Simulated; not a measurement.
# Lu3TiN: a trial structure relaxed

Aim: relax a trial structure of Lu3TiN and see where it ends.

Program: an electronic-structure code. Level of theory: DFT PBE, scalar-relativistic, plane waves, PAW. These are calculated values, not measurements.

**1. The structure to begin with**

The structure is cubic, space group Pm-3m (No. 221). The conventional cell has a = 4.657 Å, b = 4.657 Å, c = 4.657 Å, α = 90.00°, β = 90.00°, γ = 90.00°. Around Lu (site symmetry 4/mmm) lie 2 N at 2.33 Å. Around Ti (site symmetry m-3m) lie 12 Lu at 3.29 Å. Around N (site symmetry m-3m) lie 6 Lu at 2.33 Å.

Structure file:

```xyz
5
Lattice="4.6572 0.0000 0.0000 0.0000 4.6572 0.0000 0.0000 0.0000 4.6572" Properties=species:S:1:pos:R:3 pbc="T T T"
Lu    2.3286    0.0000    0.0000
Lu    0.0000    2.3286    0.0000
Lu    0.0000    0.0000    2.3286
Ti    2.3286    2.3286    2.3286
N     0.0000    0.0000    0.0000
```

Recipe of the guess: random cell by space group and Wyckoff sites (Pm-3m, No. 221). Its size is a rough estimate.

**2. A first look at the guess**

Input file input.yaml:

```yaml
crystal:
  lattice:
    - [4.65718187, 0.0, 0.0]
    - [0.0, 4.65718187, 0.0]
    - [0.0, 0.0, 4.65718187]
  atoms:
    - { symbol: Lu, position: [0.5, 0.0, 0.0] }
    - { symbol: Lu, position: [0.0, 0.5, 0.0] }
    - { symbol: Lu, position: [0.0, 0.0, 0.5] }
    - { symbol: Ti, position: [0.5, 0.5, 0.5], spin: 1.0 }
    - { symbol: "N", position: [0.0, 0.0, 0.0] }
basis:
  ecutwfc: 420
kpoints:
  mp_grid: { grid: [4, 4, 4] }
hamiltonian:
  xc: pbe
scf:
  occupations: { method: gaussian, width: 0.1 }
  lower_state_search: "off"
output:
  forces: true
  stress: true
  eigenvalues: true
  populations: true
magnetization:
  spin_polarized: true
```

Command:

```console
> dft run input.yaml --threads 1 --pin off --max-ram 2560MiB --backend cpu --events-out ev --progress --plain --runs-dir out
```

Output (excerpt; [...] marks lines left out):

```text
Warning: RAYON_NUM_THREADS=1 ignored (pool sized by the plan → 1); use --threads N
Lu: projections on atomic orbitals take those of the free atom [Kr 4d10] 4f14 5s2 5p6 5d1 6s2, of charge +0.00 (hamiltonian.pseudopotentials.projection_atoms); the dataset's partial waves leave at most 5.1e-5 of an orbital's norm unspanned inside its sphere
[...]
Pseudopotentials: kind: paw
Pseudopotential: Lu, paw, valence charge 25, recommended cutoff 420 eV (normal), Lu.paw
Pseudopotential: Ti, paw, valence charge 12, recommended cutoff 420 eV (normal), Ti.paw
Pseudopotential: N, paw, valence charge 5, recommended cutoff 420 eV (normal), N.paw
Functional definition: PBE
[...]
Crystal: 5 atoms, lattice volume = 101.011 Å³
Basis set: ecut = 420 eV, 1935 PW (Γ), exchange–correlation on 64×64×64 points (8 copies of the dense FFT grid, shifted against one another)
Bands: 56, of which v1, the nominal top of the filled ones, is band 46 counted from 1 (45 counted from 0)
Symmetry: 48 space group operations
Space group: Pm-3m (ITA 221), of the structure as read, at distance tolerance 4.7e-5 Å
Magnetic group: BNS 221.92 (UNI 1594), of the structure as read, at distance tolerance 4.7e-5 Å
k-points: 10 of 64
[...]
Starting moments: Σ|m| = 1 μB on 1 of 5 sites
[...]
SCF converged after 22 iterations
Magnetization: 2.9035 μB (47.4517 up, 44.5483 down)
Absolute magnetization: 2.9057 μB (∫|ρ↑−ρ↓|, with the PAW one-centre terms)
Spin contamination: 0.0292 ħ² per cell (⟨S²⟩ above its minimum at these occupations)
Per-site moments (μB) at R_I (Å): [(0.07397514290784415, 0.9605437606874999), (0.07397514290784421, 0.9605437606874999), (0.07397514290784438, 0.9605437606874999), (1.5515405449756445, 1.358414013617119), (0.02780582794625262, 0.9605437606874999)]
Free energy (F): -47083.308439 eV
[...]
E sigma→0 (E₀):  -47083.292335 eV
Entropy (-TS):   -0.032208 eV (-6.442 meV/atom)
Fermi energy:    14.788356 eV
[...]
--- Forces (eV/Å), atoms counted from 1 ---
  atom   1  Lu    -0.00000000    -0.00000000    -0.00000000
  atom   2  Lu     0.00000000     0.00000000     0.00000000
  atom   3  Lu     0.00000000     0.00000000     0.00000000
  atom   4  Ti     0.00000000    -0.00000000     0.00000000
  atom   5  N     -0.00000000    -0.00000000    -0.00000000
[...]
--- Stress (GPa, compression-positive) ---
        3.488679       0.000000       0.000000
        0.000000       3.488679      -0.000000
        0.000000      -0.000000       3.488679
  P = ⅓ Tr σ = 3.4887 GPa (34.887 kbar)
--- Band table (eV; the first three rows and the last of 20) ---
[...]
--- Löwdin populations: 5 sites ---
  site symbol       q [e]    m [muB]
     0     Lu     24.8775     0.3265
     1     Lu     24.8775     0.3265
     2     Lu     24.8775     0.3265
     3     Ti     11.4392     1.7770
     4      N      5.6443     0.0260
  spilling = 0.003086 (of n_electrons = 92.000000)
```

Wall time 16 s (1 thread of Arm Neoverse V2, shared host); peak memory 0.43 GiB.

Per atom:

```
atom  moment in the atom's sphere (μB)  Löwdin electrons
 Lu1                              0.07             24.88
 Lu2                              0.07             24.88
 Lu3                              0.07             24.88
 Ti4                              1.55             11.44
  N5                              0.03              5.64
```

The Löwdin counts miss 0.28 of the 92 electrons, which the atomic orbitals do not span, so they are no charges.

The probe gives pressure 3.5 GPa, largest force 0.00 eV/Å, gap on this mesh none (metal). A cheap, loose relaxation comes first.

**3. Coarse relaxation**

Edit input.yaml of step 2 so:

```diff
@@ -27 +27,6 @@
   spin_polarized: true
+relax:
+  adjacent_minimum: "off"
+  f_tol: 0.04
+  max_steps: 70
+  cell: { stress_tol: 0.4 }
```

Command:

```console
> dft run input.yaml --threads 1 --pin off --max-ram 2560MiB --backend cpu --events-out ev --progress --plain --runs-dir out
```

Output:

```text
Warning: RAYON_NUM_THREADS=1 ignored (pool sized by the plan → 1); use --threads N
Lu: projections on atomic orbitals take those of the free atom [Kr 4d10] 4f14 5s2 5p6 5d1 6s2, of charge +0.00 (hamiltonian.pseudopotentials.projection_atoms); the dataset's partial waves leave at most 5.1e-5 of an orbital's norm unspanned inside its sphere
Engine: dft, aarch64-unknown-linux-gnu
[... 5 set-up lines as earlier in the session ...]
  parameter kappa = 0.804
  parameter beta = 0.06672455060314922
  exchange = pbe_x(kappa = kappa, mu = beta*pi^2/3)
  correlation = pbe_c(beta = beta)
Crystal: 5 atoms, lattice volume = 101.011 Å³
Basis set: ecut = 420 eV, 1935 PW (Γ), exchange–correlation on 64×64×64 points (8 copies of the dense FFT grid, shifted against one another)
Bands: 56, of which v1, the nominal top of the filled ones, is band 46 counted from 1 (45 counted from 0)
[... 2 set-up lines as earlier in the session ...]
Magnetic group: BNS 221.92 (UNI 1594), of the structure as read, at distance tolerance 4.7e-5 Å
k-points: 10 of 64
Non-local potential: Lu, projectors of the file, l = 0: 3, l = 1: 2, l = 2: 2, l = 3: 3
Non-local potential: Ti, projectors of the file, l = 0: 3, l = 1: 2, l = 2: 3, l = 3: 1
Non-local potential: N, projectors of the file, l = 0: 2, l = 1: 2, l = 2: 1
PAW form: soft (Blöchl's): semilocal exchange-correlation on the pseudo side does not see the compensation charge
PAW one-centre angular grid: Lu, 590 points (default); XC on 64 Gauss nodes
PAW one-centre angular grid: Ti, 590 points (default); XC on 64 Gauss nodes
PAW one-centre angular grid: N, 110 points (default); XC on 64 Gauss nodes
Initial density: superposition of atomic densities (chi_scale 0.1, normalization cell, long waves kept (reshape's long-wave potential 0.01 eV rms))
Starting moments: Σ|m| = 1 μB on 1 of 5 sites
Initial wavefunctions: pseudopotential atomic-orbital guess
Functional: x = pbe(κ = 0.804, μ = 0.2195149727645171), c = pbe(β = 0.06672455060314922)
iter 1 solved again at ethr=3.06e-3 eV; its pass at ethr=3.10e-3 eV (dr2=2.82e0 eV) is discarded
SCF iter   1: F=—  HF=-47083.422976 eV  |F-HF|=—  |Δ(HF+E_count)|=         —  Δρ=3.73e-2 (↑3.73e-2 ↓1.34e-2)  dr2=2.82e0  dr2_m=2.27e-1  M=0.938 μB ∫|m|=0.938 μB  β_m=0.30  ethr=3.06e-3  ⟨swp⟩=1.5  Hψ=6485  notcnv=0
preconditioner: auto → Kerker (q_TF=auto, 2.686 Å⁻¹)  [metal: Δε(μ)=0.046 eV  Ē_g=13.235 eV  σ=0.100 eV  W_gap=0.25  n_scr=26 (ndim 8)  ℏωp=33.9 eV  f_vac=0.000  D(μ)=8.92/eV (n_scr^D=92)]
spin=Collinear: Kerker preconditioning applied to the charge; magnetization (m = ρ↑ − ρ↓) channel mixes plain (no charge-response kernel on spin).
SCF iter   2: F=—  HF=-47083.174886 eV  |F-HF|=—  |Δ(HF+E_count)|=   2.48e-1  Δρ=1.15e-2 (↑1.15e-2 ↓1.04e-2)  dr2=2.36e-1  dr2_m=2.50e-2  M=1.347 μB ∫|m|=1.348 μB  β_m=1.00  ethr=3.06e-3  ⟨swp⟩=3.4  Hψ=2001  notcnv=0  defer=1
SCF iter   3: F=—  HF=-47083.255975 eV  |F-HF|=—  |Δ(HF+E_count)|=   8.11e-2  Δρ=1.04e-2 (↑1.04e-2 ↓7.87e-3)  dr2=2.43e-1  dr2_m=2.06e-2  M=1.737 μB ∫|m|=1.738 μB  β_m=1.00  ethr=2.57e-4  ⟨swp⟩=2.4  Hψ=2310  notcnv=0  defer=28
SCF iter   4: F=—  HF=-47083.380045 eV  |F-HF|=—  |Δ(HF+E_count)|=   1.24e-1  Δρ=1.91e-2 (↑1.91e-2 ↓7.42e-3)  dr2=1.08e0  dr2_m=3.33e-2  M=1.608 μB ∫|m|=1.609 μB  β_m=0.30  ethr=2.57e-4  ⟨swp⟩=3.6  Hψ=2746  notcnv=0  defer=28
SCF iter   5: F=—  HF=-47083.285647 eV  |F-HF|=—  |Δ(HF+E_count)|=   9.44e-2  Δρ=6.18e-3 (↑6.18e-3 ↓2.61e-3)  dr2=6.57e-2  dr2_m=1.35e-2  M=1.957 μB ∫|m|=1.958 μB  β_m=1.00  ethr=2.57e-4  ⟨swp⟩=3.5  Hψ=2873  notcnv=0  defer=42
SCF iter   6: F=—  HF=-47083.290326 eV  |F-HF|=—  |Δ(HF+E_count)|=   4.68e-3  Δρ=4.27e-3 (↑4.27e-3 ↓1.27e-3)  dr2=4.58e-2  dr2_m=4.66e-3  M=2.148 μB ∫|m|=2.149 μB  β_m=1.00  ethr=7.14e-5  ⟨swp⟩=2.3  Hψ=1529  notcnv=0  defer=42
SCF iter   7: F=—  HF=-47083.291930 eV  |F-HF|=—  |Δ(HF+E_count)|=   1.60e-3  Δρ=9.23e-4 (↑9.23e-4 ↓7.06e-4)  dr2=1.93e-3  dr2_m=3.39e-4  M=2.244 μB ∫|m|=2.244 μB  β_m=1.00  ethr=4.98e-5  ⟨swp⟩=2.4  Hψ=1610  notcnv=0  defer=42
SCF iter   8: F=—  HF=-47083.297339 eV  |F-HF|=—  |Δ(HF+E_count)|=   5.41e-3  Δρ=1.31e-3 (↑1.31e-3 ↓8.52e-4)  dr2=7.79e-4  dr2_m=9.88e-4  M=2.353 μB ∫|m|=2.353 μB  β_m=1.00  ethr=2.10e-6  ⟨swp⟩=2.6  Hψ=2141  notcnv=0  defer=43
SCF iter   9: F=—  HF=-47083.300312 eV  |F-HF|=—  |Δ(HF+E_count)|=   2.97e-3  Δρ=1.56e-3 (↑1.56e-3 ↓6.71e-4)  dr2=2.60e-3  dr2_m=9.85e-4  M=2.457 μB ∫|m|=2.457 μB  β_m=1.00  ethr=8.46e-7  ⟨swp⟩=2.3  Hψ=1876  notcnv=0  defer=43
SCF iter  10: F=—  HF=-47083.302758 eV  |F-HF|=—  |Δ(HF+E_count)|=   2.45e-3  Δρ=1.24e-3 (↑1.24e-3 ↓7.49e-4)  dr2=6.40e-3  dr2_m=1.75e-4  M=2.514 μB ∫|m|=2.514 μB  β_m=1.00  ethr=8.46e-7  ⟨swp⟩=2.8  Hψ=2477  notcnv=0  defer=44
SCF iter  11: F=—  HF=-47083.304449 eV  |F-HF|=—  |Δ(HF+E_count)|=   1.69e-3  Δρ=1.59e-3 (↑1.59e-3 ↓7.60e-4)  dr2=1.92e-3  dr2_m=1.23e-3  M=2.597 μB ∫|m|=2.597 μB  β_m=1.00  ethr=8.46e-7  ⟨swp⟩=2.5  Hψ=2085  notcnv=0  defer=44
SCF iter  12: F=—  HF=-47083.305165 eV  |F-HF|=—  |Δ(HF+E_count)|=   7.15e-4  Δρ=5.76e-4 (↑5.76e-4 ↓3.81e-4)  dr2=1.74e-4  dr2_m=2.01e-4  M=2.655 μB ∫|m|=2.655 μB  β_m=1.00  ethr=8.46e-7  ⟨swp⟩=2.2  Hψ=1607  notcnv=0  defer=42
SCF iter  13: F=—  HF=-47083.306177 eV  |F-HF|=—  |Δ(HF+E_count)|=   1.01e-3  Δρ=3.74e-4 (↑2.80e-4 ↓3.74e-4)  dr2=1.11e-4  dr2_m=8.18e-5  M=2.701 μB ∫|m|=2.702 μB  β_m=0.30  ethr=1.89e-7  ⟨swp⟩=2.8  Hψ=2222  notcnv=0  defer=42
Mixer restart at iter 13: flushing history
spin-set hold released at iteration 13 (site moments contracting): the magnetisation degrees of freedom join the quasi-Newton model from the next iteration; the mixer history was flushed
SCF iter  14: F=—  HF=-47083.306804 eV  |F-HF|=—  |Δ(HF+E_count)|=   6.27e-4  Δρ=5.09e-4 (↑5.09e-4 ↓3.75e-4)  dr2=7.16e-5  dr2_m=1.76e-4  M=2.719 μB ∫|m|=2.719 μB  β_m=0.65  ethr=1.20e-7  ⟨swp⟩=2.2  Hψ=1738  notcnv=0  defer=42
SCF iter  15: F=—  HF=-47083.307536 eV  |F-HF|=—  |Δ(HF+E_count)|=   7.32e-4  Δρ=4.52e-4 (↑4.52e-4 ↓4.00e-4)  dr2=2.65e-5  dr2_m=1.66e-4  M=2.749 μB ∫|m|=2.749 μB  β_m=0.82  ethr=7.78e-8  ⟨swp⟩=2.2  Hψ=2049  notcnv=0  defer=42
SCF iter  16: F=—  HF=-47083.308085 eV  |F-HF|=—  |Δ(HF+E_count)|=   5.48e-4  Δρ=4.32e-4 (↑4.32e-4 ↓2.28e-4)  dr2=1.71e-4  dr2_m=9.44e-5  M=2.812 μB ∫|m|=2.812 μB  β_m=0.91  ethr=2.88e-8  ⟨swp⟩=3.0  Hψ=2832  notcnv=0  defer=42
SCF iter  17: F=—  HF=-47083.308325 eV  |F-HF|=—  |Δ(HF+E_count)|=   2.40e-4  Δρ=1.52e-4 (↑1.52e-4 ↓1.50e-4)  dr2=3.45e-5  dr2_m=1.01e-5  M=2.858 μB ∫|m|=2.858 μB  β_m=0.68  ethr=2.88e-8  ⟨swp⟩=3.6  Hψ=2975  notcnv=0  defer=42
SCF iter  18: F=—  HF=-47083.308318 eV  |F-HF|=—  |Δ(HF+E_count)|=   6.41e-6  Δρ=7.87e-5 (↑7.87e-5 ↓6.79e-5)  dr2=1.02e-5  dr2_m=3.75e-6  M=2.873 μB ∫|m|=2.873 μB  β_m=0.84  ethr=2.88e-8  ⟨swp⟩=3.4  Hψ=2653  notcnv=0  defer=42
SCF iter  19: F=—  HF=-47083.308438 eV  |F-HF|=—  |Δ(HF+E_count)|=   1.20e-4  Δρ=3.11e-5 (↑3.11e-5 ↓2.58e-5)  dr2=4.93e-6  dr2_m=2.41e-7  M=2.897 μB ∫|m|=2.898 μB  β_m=0.86  ethr=1.10e-8  ⟨swp⟩=3.0  Hψ=2728  notcnv=0  defer=42
SCF iter  20: F=—  HF=-47083.308439 eV  |F-HF|=—  |Δ(HF+E_count)|=   9.15e-7  Δρ=1.70e-5 (↑1.48e-5 ↓1.70e-5)  dr2=1.17e-6  dr2_m=3.07e-8  M=2.905 μB ∫|m|=2.905 μB  β_m=0.82  ethr=5.36e-9  ⟨swp⟩=2.2  Hψ=1914  notcnv=0  defer=42
iter 21 did not close the SCF: its close was put off for a magnetic moment that had not settled (scf_convergence_deferred on its scf_iter line)
SCF iter  21: F=-47083.308439 eV  HF=-47083.308439 eV  |F-HF|=2.22e-8  |Δ(HF+E_count)|=   1.27e-7  Δρ=4.89e-6 (↑4.89e-6 ↓4.85e-6)  dr2=7.85e-8  dr2_m=1.26e-8  M=2.905 μB ∫|m|=2.905 μB  β_m=0.91  ethr=1.09e-10  ⟨swp⟩=13.3  Hψ=7742  notcnv=0
iter 22 did not close the SCF: its close was put off until two iterations running show no level that it waits for move by more than its bar (scf_convergence_deferred on its scf_iter line)
SCF iter  22: F=-47083.308439 eV  HF=-47083.308439 eV  |F-HF|=1.08e-9  |Δ(HF+E_count)|=   1.02e-7  Δρ=1.58e-6 (↑1.58e-6 ↓1.47e-6)  dr2=1.51e-9  dr2_m=1.73e-9  M=2.903 μB ∫|m|=2.904 μB  β_m=0.95  ethr=8.53e-11  ⟨swp⟩=4.0  Hψ=5619  notcnv=0
SCF iter  23: F=-47083.308439 eV  HF=-47083.308439 eV  |F-HF|=2.18e-11  |Δ(HF+E_count)|=   1.65e-8  Δρ=5.01e-7 (↑5.01e-7 ↓4.75e-7)  dr2=2.12e-10  dr2_m=1.73e-10  M=2.903 μB ∫|m|=2.903 μB  ethr=1.64e-12  ⟨swp⟩=2.5  Hψ=4943  notcnv=0
SCF 1 converged in 23 iterations: F = -47083.308439 eV  dr2 = 2.12e-10
relax step   1: F+E_penalty+E_count = -47083.30843908 eV  Δ(F+E_penalty+E_count) = +0.000e0 eV  max|allowed force component| = 3.750e-29 eV/Å  Δτ_max = 0.0000 Å  P = +3.488 GPa  Ω = 101.011 Å³  (23 SCF iters, dr2 threshold 1.00e-7 eV, accepted)
[... 18 lines left out ...]
relax step   2: F+E_penalty+E_count = -47083.32989105 eV  Δ(F+E_penalty+E_count) = -2.145e-2 eV  max|allowed force component| = 1.475e-29 eV/Å  Δτ_max = 0.0000 Å  P = -1.991 GPa  Ω = 107.703 Å³  energy of the carried Pulay correction = -5.483e-3 eV  (9 SCF iters, dr2 threshold 5.00e-7 eV, accepted)
[... 14 lines left out ...]
relax step   3: F+E_penalty+E_count = -47083.34849286 eV  Δ(F+E_penalty+E_count) = -1.860e-2 eV  max|allowed force component| = 1.441e-29 eV/Å  Δτ_max = 0.0000 Å  P = -0.071 GPa  Ω = 105.172 Å³  energy of the carried Pulay correction = -3.450e-3 eV  (8 SCF iters, dr2 threshold 5.00e-7 eV, accepted)
[... 12 lines left out ...]
relax step   4: F+E_penalty+E_count = -47083.35252836 eV  Δ(F+E_penalty+E_count) = -4.035e-3 eV  max|allowed force component| = 1.633e-29 eV/Å  Δτ_max = 0.0000 Å  P = -0.026 GPa  Ω = 105.172 Å³  stress off target by 2.61e-2 GPa  SCF on the basis re-selected at this cell (its energy is not comparable with the rows above)  (7 SCF iters)
basis re-selected at this cell: Δ(F+E_penalty+E_count) = -4.035e-3 eV, ΔP = +0.045 GPa vs the last step (what re-selecting the basis moved, of the pressure what is left beyond the Pulay correction that the steps carried, after the strain that the cell walked since its last selection, with what the two solves' SCF thresholds leave and, on support functions, any second-order correction that the steps lacked; it is no measure of the basis error at this ecutwfc). This SCF's stress stands 2.61e-2 GPa from its target on what of the cell is left free (relax.cell.stress_tol is 4.00e-1 GPa) and its largest allowed force component is 1.63e-29 eV/Å (relax.f_tol is 4.00e-2 eV/Å): within both
SCF converged after 7 iterations
Magnetization: 3.1332 μB (47.5666 up, 44.4334 down)
Absolute magnetization: 3.1364 μB (∫|ρ↑−ρ↓|, with the PAW one-centre terms)
Spin contamination: 0.0272 ħ² per cell (⟨S²⟩ above its minimum at these occupations)
Per-site moments (μB) at R_I (Å): [(0.0828644466618129, 0.9735540872529843), (0.0828644466618137, 0.9735540872529843), (0.08286444666181303, 0.9735540872529843), (1.6440705811812406, 1.37681339389693), (0.027247597947348077, 0.9735540872529843)]
Free energy (F): -47083.352528 eV
Harris-Foulkes:  -47083.352528 eV  (|F-HF|=1.82e-10)
Internal energy: -47083.327409 eV  (E = F + TS)
E sigma→0 (E₀):  -47083.339969 eV
Entropy (-TS):   -0.025119 eV (-5.024 meV/atom)
Fermi energy:    14.135253 eV
--- Per-component energies (eV) ---
  E_band       = -70.274092
  E_kinetic    = 1661.365166
  E_local      = -21358.934541  (includes V_loc(G=0)·N_el)
  E_nonlocal   = 1782.436485
  E_hartree    = 8976.665888
  E_xc         = -813.623599
  E_vxc        = -975.179824  (∫ρ·V_xc dr)
  E_paw        = -23297.530362  (= ΣΔE_a)
  E_vpaw       = 866.703893  (= ΣTr[D̂ρ^β])
  E_aug_tail   = 0.000323  (compensation charges beyond the density's cutoff)
  E_ewald      = -14033.706768
  E_smearing   = -0.025119  (= −TS)
  E_closure    = 0.000000  (closes the sum)
  Σ components = -47083.352528   (vs F -47083.352528, Δ=0.00e0)
--- Forces (eV/Å), atoms counted from 1 ---
  atom   1  Lu     0.00000000     0.00000000     0.00000000
  atom   2  Lu    -0.00000000     0.00000000    -0.00000000
  atom   3  Lu     0.00000000     0.00000000     0.00000000
  atom   4  Ti    -0.00000000     0.00000000    -0.00000000
  atom   5  N      0.00000000    -0.00000000     0.00000000
  max |Σ_I F_I| component: 1.30e-29 eV/Å
--- Stress (GPa, compression-positive) ---
       -0.026089       0.000000       0.000000
        0.000000      -0.026089      -0.000000
        0.000000      -0.000000      -0.026089
  P = ⅓ Tr σ = -0.0261 GPa (-0.261 kbar)
--- Band table (eV; the first three rows and the last of 20) ---
  k-point 0 ↑: bands = ["-43.0442", "-41.6311", "-41.5819", "-41.5819", "-19.3137", "-19.3137", "-19.3137", "-12.6045", "-12.6045", "-12.6045", "-12.3199", "-12.3199", "-12.3199", "-12.1100", "-12.1100", "-12.1100", "-0.3101", "8.8429", "9.4596", "9.4596", "9.4596", "9.5577", "9.5763", "9.5763", "9.5763", "9.5960", "9.5960", "9.5960", "9.6471", "9.6471", "9.6471", "9.6624", "9.6624", "9.6824", "9.6824", "9.6824", "9.7022", "9.7022", "9.7022", "12.0480", "12.0480", "12.0480", "12.1731", "12.1731", "12.9159", "12.9159", "12.9159", "15.5012", "15.5012", "15.5012", "16.8979", "16.8979", "17.0986", "17.0986", "17.0986", "19.0218"]
[... 3 lines left out ...]
--- Relaxed structure (3 steps of the walk, 3 accepted, 1 SCFs on fresh bases) ---
  F+E_penalty+E_count = -47083.35252836 eV   max|allowed force component| = 1.633e-29 eV/Å   (the final SCF, on the basis selected at the relaxed cell)
  cell:  # Å, volume = 105.1716 Å³
    - [4.720262241226591, 8.345696425678021e-34, -7.703719777548943e-34]
    - [5.7777898331617076e-34, 4.720262241226591, -6.419766481290786e-35]
    - [-5.13581318503263e-34, -6.419766481290786e-35, 4.720262241226591]
  atoms:
    - { symbol: Lu, position: [0.5, 1.0252340264429902e-35, 4.996938952413966e-36] }
    - { symbol: Lu, position: [2.619085244028258e-35, 0.5, 3.2738565550298384e-36] }
    - { symbol: Lu, position: [2.446777004287338e-35, 6.806175469746278e-36, 0.5] }
    - { symbol: Ti, position: [0.5, 0.5, 0.5] }
    - { symbol: N, position: [2.1745299854949417e-34, -1.53785103966762e-35, -6.203096630582852e-36] }
--- Löwdin populations: 5 sites ---
  site symbol       q [e]    m [muB]
     0     Lu     24.8574     0.3649
     1     Lu     24.8574     0.3649
     2     Lu     24.8574     0.3649
     3     Ti     11.4463     1.8701
     4      N      5.6657     0.0246
  spilling = 0.003434 (of n_electrons = 92.000000)
```

It took 42 s on 1 thread of Arm Neoverse V2, shared host; peak memory 0.46 GiB.

The steps of the relaxation:

| step | E - E(step 1) (eV/cell) | largest force component (eV/Å) | pressure (GPa) | volume (Å³) |
| --- | --- | --- | --- | --- |
| 1 | 0.0000 | 0.0000 | 3.49 | 101.01 |
| 2 | -0.0215 | 0.0000 | -1.99 | 107.70 |
| 3 | -0.0401 | 0.0000 | -0.07 | 105.17 |
| 4 | -0.0441 | 0.0000 | -0.03 | 105.17 |

Step 1 is the start. Step 4 repeats the geometry before it on a plane-wave basis chosen anew for that cell, so its energy need not be comparable with the rows above.

|  | before | after | change |
| --- | --- | --- | --- |
| a (Å) | 4.657 | 4.720 | +1.4 % |
| b (Å) | 4.657 | 4.720 | +1.4 % |
| c (Å) | 4.657 | 4.720 | +1.4 % |
| volume (Å³/atom) | 20.20 | 21.03 | +4.1 % |
| shortest distance (Å) | 2.329 | 2.360 | +1.4 % |
| space group (0.01 Å) | Pm-3m | Pm-3m | same |

Forces and stress were held to the start's 48 operations: a distortion of lower symmetry was not tested.

Per atom:

```
atom  moment in the atom's sphere (μB)  Löwdin electrons
 Lu1                              0.08             24.86
 Lu2                              0.08             24.86
 Lu3                              0.08             24.86
 Ti4                              1.64             11.45
  N5                              0.03              5.67
```

The Löwdin counts miss 0.32 of the 92 electrons, which the atomic orbitals do not span, so they are no charges.

(Part 1 of 2 ends here.)
